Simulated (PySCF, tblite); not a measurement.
# C₃H₉Ge₂NO: geometry, infrared bands and NMR shifts

What infrared bands and NMR shifts should C₃H₉Ge₂NO (`[GeH3][N]([GeH3])C1=CCO1`) show?

Programs: tblite 0.8.0 and PySCF 2.14.0, with density-fitted response routines of our own. Each step states its level of theory. These are calculated values for one molecule in the gas phase, unless marked as measured. Atoms count from 0, in the outputs and in this text.

### Step 1. Starting geometry

16 atoms, charge 0, multiplicity 1; geometry from: force field or distance geometry start.

Bonds of the start (Å): Ge0–N1 1.85, N1–Ge2 1.86, N1–C3 1.43, C3–C4 1.38, C4–C5 1.41, C5–O6 1.37, O6–C3 1.44, Ge0–H7 1.56, Ge0–H8 1.55, Ge0–H9 1.54, Ge2–H10 1.55, Ge2–H11 1.56, Ge2–H12 1.54, C4–H13 1.09, C5–H14 1.11, C5–H15 1.11.

### Step 2. Geometry optimisation with GFN2-xTB

The job: settings as JSON, then the geometry in Å.

```
{"job": {"kind": "relax", "xc": "GFN2-xTB", "basis": "xTB"}, "charge": 0, "multiplicity": 1}
Ge    -1.400800     1.867600     0.262500
N     -0.619600     0.248600    -0.192900
Ge    -1.525200    -0.965100    -1.268800
C      0.687100    -0.057100     0.301900
C      1.527900    -1.144000     0.179900
C      2.442000    -0.440600     0.996200
O      1.620200     0.643900     1.141500
H     -1.542900     1.970900     1.808200
H     -2.806900     1.967300    -0.387900
H     -0.523500     3.031200    -0.241700
H     -1.738000    -2.295000    -0.506800
H     -2.919500    -0.378800    -1.659600
H     -0.710800    -1.226000    -2.544400
H      1.505500    -2.096600    -0.340000
H      2.618600    -0.947900     1.970700
H      3.378200    -0.169400     0.469600
```

Command:

```console
$ OMP_NUM_THREADS=1 python probes_run.py task.json out
```

This one command runs all jobs of the session in turn.

Standard output:

```text
step      E/eV     max force
  0    -592.71895    4.085
  1    -593.10517    1.698
  2    -593.20557    0.960
  3    -593.30660    0.962
  4    -593.35004    0.701
  5    -593.40127    0.519
  6    -593.42044    0.419
  7    -593.43729    0.378
  8    -593.46310    0.373
  9    -593.48183    0.354
 10    -593.49565    0.292
 11    -593.50494    0.253
 12    -593.51185    0.195
 13    -593.51613    0.142
 14    -593.52048    0.128
 15    -593.52617    0.233
 16    -593.53327    0.266
 17    -593.54006    0.217
 18    -593.54502    0.169
 19    -593.54929    0.152
 20    -593.55561    0.282
 21    -593.56516    0.360
 22    -593.57552    0.395
 23    -593.58344    0.353
 24    -593.58933    0.233
 25    -593.59426    0.339
 26    -593.60039    0.393
 27    -593.60624    0.277
 28    -593.60908    0.103
 29    -593.61023    0.083
 30    -593.61085    0.063
 31    -593.61123    0.056
 32    -593.61159    0.048
 33    -593.61193    0.056
 34    -593.61226    0.049
 35    -593.61255    0.045
 36    -593.61277    0.035
 37    -593.61296    0.039
 38    -593.61319    0.052
 39    -593.61348    0.057
 40    -593.61381    0.058
 41    -593.61412    0.054
 42    -593.61439    0.039
 43    -593.61467    0.050
 44    -593.61502    0.056
 45    -593.61544    0.061
 46    -593.61584    0.055
 47    -593.61616    0.055
 48    -593.61640    0.050
 49    -593.61660    0.032
 50    -593.61680    0.035
 51    -593.61698    0.034
 52    -593.61712    0.029
 53    -593.61721    0.030
 54    -593.61727    0.027
 55    -593.61730    0.013
 56    -593.61731    0.006
```

Step by step: (not every step is listed)

```
step  energy from step 0 (eV)  largest force (eV/Å)
   0                   0.0000                4.0847
   1                  -0.3862                1.6982
   2                  -0.4866                0.9595
   3                  -0.5877                0.9622
   4                  -0.6311                0.7011
   5                  -0.6823                0.5188
   6                  -0.7015                0.4193
   7                  -0.7183                0.3779
   8                  -0.7442                0.3735
  12                  -0.7929                0.1950
  16                  -0.8143                0.2657
  20                  -0.8367                0.2821
  24                  -0.8704                0.2327
  28                  -0.8901                0.1029
  32                  -0.8926                0.0479
  36                  -0.8938                0.0355
  40                  -0.8949                0.0582
  44                  -0.8961                0.0563
  48                  -0.8975                0.0504
  51                  -0.8980                0.0343
  52                  -0.8982                0.0287
  53                  -0.8983                0.0305
  54                  -0.8983                0.0266
  55                  -0.8984                0.0128
  56                  -0.8984                0.0058
```

Distances of close pairs at the start and the end, largest changes first:

```
   bond  before (Å)  after (Å)  change (Å)
  C4–C5       1.413      1.505      +0.092
  C5–O6       1.368      1.450      +0.082
  N1–C3       1.430      1.351      -0.079
Ge2–H11       1.562      1.492      -0.070
 Ge0–H7       1.556      1.493      -0.063
  C3–O6       1.438      1.383      -0.055
 Ge0–H8       1.552      1.501      -0.051
 Ge0–H9       1.542      1.493      -0.049
```

The next job starts from the end point, and lists it.

### Step 3. Harmonic vibrations with GFN2-xTB

The job: settings as JSON, then the geometry in Å.

```
{"job": {"kind": "ir", "xc": "GFN2-xTB", "basis": "xTB"}, "charge": 0, "multiplicity": 1}
Ge    -1.152902     1.804345     0.357843
N     -0.694224     0.132387    -0.280022
Ge    -1.599355    -1.039205    -1.343206
C      0.537766    -0.201019     0.163998
C      1.471544    -1.160442     0.134257
C      2.305061    -0.270423     1.015840
O      1.220437     0.691114     0.970127
H     -1.196030     1.768300     1.849344
H     -2.522859     2.031947    -0.211778
H     -0.184388     2.812917    -0.164174
H     -1.793823    -2.324830    -0.596453
H     -2.897045    -0.368465    -1.645948
H     -0.794967    -1.291341    -2.583281
H      1.594314    -2.125311    -0.304840
H      2.483430    -0.603157     2.039861
H      3.215442     0.152128     0.587021
```

Standard output:

```text
mode    cm-1     km/mol
  1      72.0      3.98
  2      80.6      0.35
  3      94.6      0.21
  4     111.9      2.42
  5     124.8      3.50
  6     194.4      0.41
  7     278.8      2.21
  8     284.9     16.19
  9     362.2     37.10
 10     499.6     15.19
 11     540.4     15.54
 12     554.4    117.91
 13     559.9    102.54
 14     570.6     75.39
 15     629.6      6.47
 16     736.0    685.94
 17     766.6    214.78
 18     789.6     57.39
 19     794.4    134.93
 20     806.1    150.86
 21     819.8    157.71
 22     834.9     63.32
 23     849.0     13.09
 24     951.4     20.00
 25     960.0      3.72
 26     990.0     23.62
 27    1071.9      4.74
 28    1098.9    136.77
 29    1138.5     18.54
 30    1206.6      7.15
 31    1287.0    313.00
 32    1449.2      6.97
 33    1749.2    424.29
 34    1958.4    114.11
 35    1966.9    114.03
 36    2019.7    429.19
 37    2049.4    317.99
 38    2069.3    487.65
 39    2081.0    465.65
 40    2949.1     38.88
 41    2966.0     64.83
 42    3192.0     24.26
```

The strongest bands and the atoms that carry them (share of the mass-weighted mode):

```
cm⁻¹  km/mol                                  atoms
 736   685.9    H11 24 %, H8 21 %, H9 11 %, H7 11 %
 767   214.8  H11 20 %, H12 17 %, H10 17 %, H9 15 %
1287   313.0              C3 49 %, N1 18 %, C4 12 %
1749   424.3                       C3 65 %, C4 26 %
2020   429.2                     H10 49 %, H12 49 %
2049   318.0              H8 35 %, H9 29 %, H7 28 %
2069   487.6                       H7 49 %, H9 49 %
2081   465.6                               H11 78 %
```

### Step 4. Shielding tensors: PBE0/pcSseg-1

Settings changed since step 3:

```diff
@@ -1,2 +1,2 @@
-{"job": {"kind": "ir", "xc": "GFN2-xTB", "basis": "xTB"}, "charge": 0, "multiplicity": 1}
+{"job": {"kind": "nmr", "xc": "PBE0", "basis": "pcSseg-1"}, "charge": 0, "multiplicity": 1}
 Ge    -1.152902     1.804345     0.357843
```

Method: GIAO PBE0/pcSseg-1 NMR shielding, non-relativistic, gas phase.

Standard output:

```text
coarse grid: 62920 points
cycle   1  E = -4402.2266052749  dE = -1.650e-01  |g| = 1.321e+00  |ddm| = 3.943e+00
cycle   2  E = -4402.1372865457  dE =  8.932e-02  |g| = 1.437e+00  |ddm| = 1.459e+00
cycle   3  E = -4402.3632968070  dE = -2.260e-01  |g| = 2.141e-01  |ddm| = 9.361e-01
cycle   4  E = -4402.3694744830  dE = -6.178e-03  |g| = 1.009e-01  |ddm| = 1.759e-01
cycle   5  E = -4402.3711000098  dE = -1.626e-03  |g| = 1.730e-02  |ddm| = 7.902e-02
cycle   6  E = -4402.3711668678  dE = -6.686e-05  |g| = 5.728e-03  |ddm| = 1.844e-02
cycle   7  E = -4402.3711729150  dE = -6.047e-06  |g| = 1.936e-03  |ddm| = 5.101e-03
final grid: 130248 points
cycle   8  E = -4402.3711339198  dE =  1.663e-06  |g| = 3.410e-03  |ddm| = 4.423e-03
cycle   9  E = -4402.3711277021  dE =  6.218e-06  |g| = 6.314e-03  |ddm| = 7.574e-03
cycle  10  E = -4402.3711364041  dE = -8.702e-06  |g| = 3.258e-04  |ddm| = 5.055e-03
cycle  11  E = -4402.3711364295  dE = -2.542e-08  |g| = 5.706e-05  |ddm| = 3.045e-04
cycle  12  E = -4402.3711364301  dE = -5.894e-10  |g| = 1.002e-05  |ddm| = 4.326e-05
converged SCF energy = -4402.3711364301

GIAO shielding tensors (ppm)
atom      isotropic    diamagn.    paramagn.     s11        s22        s33       span
  0 Ge    1470.861    2756.163   -1285.302   1363.334   1419.267   1629.984    266.651
  1 N      216.669     342.062    -125.393    145.554    207.360    297.092    151.539
  2 Ge    1477.553    2756.354   -1278.801   1367.740   1403.713   1661.206    293.466
  3 C       20.078     249.389    -229.311    -74.226     57.857     76.604    150.830
  4 C      115.273     255.185    -139.912     63.808    135.944    146.068     82.260
  5 C      115.285     248.813    -133.528     88.005    105.713    152.135     64.130
  6 O      168.913     402.126    -233.213    106.059    192.199    208.479    102.420
  7 H       26.838      29.468      -2.630     19.833     22.484     38.197     18.364
  8 H       27.616      30.046      -2.430     20.159     24.510     38.179     18.021
  9 H       26.835      29.467      -2.631     19.829     22.488     38.189     18.360
 10 H       27.062      29.361      -2.299     20.134     22.459     38.592     18.458
 11 H       27.439      29.725      -2.286     19.881     24.262     38.174     18.293
 12 H       27.061      29.359      -2.298     20.131     22.464     38.587     18.456
 13 H       27.547      33.296      -5.749     24.741     25.660     32.241      7.499
 14 H       26.785      28.890      -2.105     23.923     24.846     31.586      7.663
 15 H       26.787      28.882      -2.095     23.923     24.844     31.593      7.670
```

Run time: 1.7 min. Hardware: 1 thread of Arm Neoverse N1, shared host; peak memory 1.1 GiB.

Shifts follow as δ = σ(reference) − σ, with reference shieldings (ppm) from runs at the same level and on the same kind of geometry: ¹H TMS 31.72, ¹³C TMS 186.9, ¹⁵N NH3 267.7, ¹⁷O H2O 336.1, ⁷³Ge GeMe4 1331. The references are single molecules in the gas phase, so shifts against H2O, NH3, PH3, H3PO4 or CFCl3 are not on the usual liquid scales and can be off by tens of ppm. Atoms listed in one row are averaged.

```
                    atoms                                                  environment  σ (ppm)  δ (ppm)
                       C3                                 alkene carbon bearing oxygen     20.1    166.8
                       C4                β carbon of an enol-ether or enamine type C=C    115.3     71.7
                       C5                                  allylic sp3 CH2 bonded to O    115.3     71.6
                 H14, H15                   hydrogen on an allylic sp3 CH2 bonded to O    26.79     4.93
H7, H8, H9, H10, H11, H12                          hydrogen on a germanium bonded to N    27.14     4.58
                      H13  hydrogen on a β carbon of an enol-ether or enamine type C=C    27.55     4.17
                 Ge0, Ge2                                   germanium bonded to N, 3 H     1474     -143
                       N1                                             enamine nitrogen    216.7     51.1
                       O6                                                 ether oxygen    168.9    167.2
```

The run also stored atomic charges by several schemes (e):

```
   atoms  Mulliken    IAO  Hirshfeld  ESP fit
Ge0, Ge2      0.49   0.64       0.36     0.35
      N1     -1.16  -0.65      -0.25    -0.35
      C3      0.65   0.30       0.09     0.42
      C4     -0.36  -0.39      -0.17    -0.70
      C5      0.14  -0.03       0.00     0.40
      O6     -0.52  -0.39      -0.13    -0.42
```

Mayer bond orders: Ge0–N1 0.75, N1–Ge2 0.76, N1–C3 0.99, C3–C4 1.61, C4–C5 1.06, C5–O6 0.88, O6–C3 0.94.

Ring of atoms C3, C4, C5, O6: NICS(0) -7.2, NICS(1) -1.8, NICS(1)zz -1.8 ppm (means of both faces).

The fields below are evaluated on a grid from the run's orbitals.

Frontier orbitals at PBE0/pcSseg-1, with the share of their density that lies nearest to each atom:

```
orbital  energy (eV)                                                           lies on
   HOMO        -5.66                                         C4 42 %; N1 18 %; C3 14 %
   LUMO         0.28  Ge0, Ge2 about 11 % each; H10, H11, H12 about 11 % each; N1 12 %
```

ELF in a plane through or near 10 of the atoms.

Values, 10 rows by 14 columns:
```
0.00 0.00 0.00 0.00 0.00 0.00 0.00 0.00 0.00 0.00 0.00 0.00 0.00 0.00
0.00 0.00 0.00 0.00 0.00 0.00 0.00 0.02 0.02 0.01 0.00 0.00 0.00 0.00
0.00 0.00 0.00 0.00 0.00 0.01 0.03 0.29 0.25 0.35 0.95 0.74 0.00 0.00
0.00 0.00 0.00 0.00 0.20 0.83 0.19 0.19 0.55 0.23 1.00 0.99 0.01 0.00
0.00 0.00 0.06 0.42 0.58 0.30 0.52 0.32 0.76 0.22 0.24 0.02 0.00 0.00
0.00 0.00 0.07 0.53 0.21 0.33 0.77 0.87 0.50 0.31 0.87 1.00 0.47 0.00
0.00 0.00 0.00 0.06 0.52 0.35 0.33 0.03 0.15 0.33 0.55 1.00 0.72 0.00
0.00 0.00 0.00 0.01 0.93 1.00 0.32 0.02 0.36 0.29 0.19 0.10 0.01 0.00
0.00 0.00 0.00 0.00 0.08 0.33 0.00 0.00 0.05 0.06 0.01 0.00 0.00 0.00
0.00 0.00 0.00 0.00 0.00 0.00 0.00 0.00 0.00 0.00 0.00 0.00 0.00 0.00
```
The map spans 11.7 Å across and 10.1 Å up, centred on the molecule. Atoms in the plane (x, y in Å): Ge0 (1.1, 1.8), N1 (0.8, 0.0), Ge2 (1.8, -1.4), C3 (-0.6, -0.1), C4 (-1.5, -1.1), C5 (-2.5, 0.1), O6 (-1.4, 1.0), H8 (2.6, 1.9), H11 (3.2, -0.9), H13 (-1.6, -2.1).

On the surface of density 0.002 e/bohr³ the electrostatic potential runs from -1.13 V near O6 to 1.36 V near H11.

### Step 5. Summary of results

```
                                                                  quantity                  value
                                 strongest single infrared mode (GFN2-xTB)   736 cm⁻¹, 686 km/mol
                                              zero-point energy (GFN2-xTB)          63.6 kcal/mol
                                    ¹³C shifts against TMS (PBE0/pcSseg-1)  166.8, 71.7, 71.6 ppm
    ¹H shifts against TMS (PBE0/pcSseg-1, means over atoms taken as alike)   4.93, 4.58, 4.17 ppm
⁷³Ge shifts against GeMe4 (PBE0/pcSseg-1, means over atoms taken as alike)               -143 ppm
                                    ¹⁵N shifts against NH3 (PBE0/pcSseg-1)               51.1 ppm
                                    ¹⁷O shifts against H2O (PBE0/pcSseg-1)              167.2 ppm
                                     surface potential, least and greatest     -1.13 V and 1.36 V
```

In words: The optimisation took 56 steps and gained 0.898 eV; among the close pairs (by a distance rule), C4–C5 changed most, from 1.413 to 1.505 Å. All 42 modes are real, so the xTB geometry is a minimum. The strongest single mode, at 736 cm⁻¹, is spread over many atoms; the largest shares are those of H11, H8. Unscaled tight-binding wavenumbers are off by several per cent, some by more. Its intensities can rank the bands wrongly. The most deshielded carbon is C3 (alkene carbon bearing oxygen), at 166.8 ppm: an sp2 carbon further deshielded by the attached heteroatom. The most deshielded hydrogen is H14, H15 (mean) (hydrogen on an allylic sp3 CH2 bonded to O), at 4.93 ppm: its carbon carries O, which withdraws density. At PBE0/pcSseg-1: Shielding is most anisotropic at Ge0, Ge2 (span 280 ppm, paramagnetic term -1282 ppm). Spin-orbit coupling is left out, which matters for shieldings and couplings at and beside the heavy atoms.
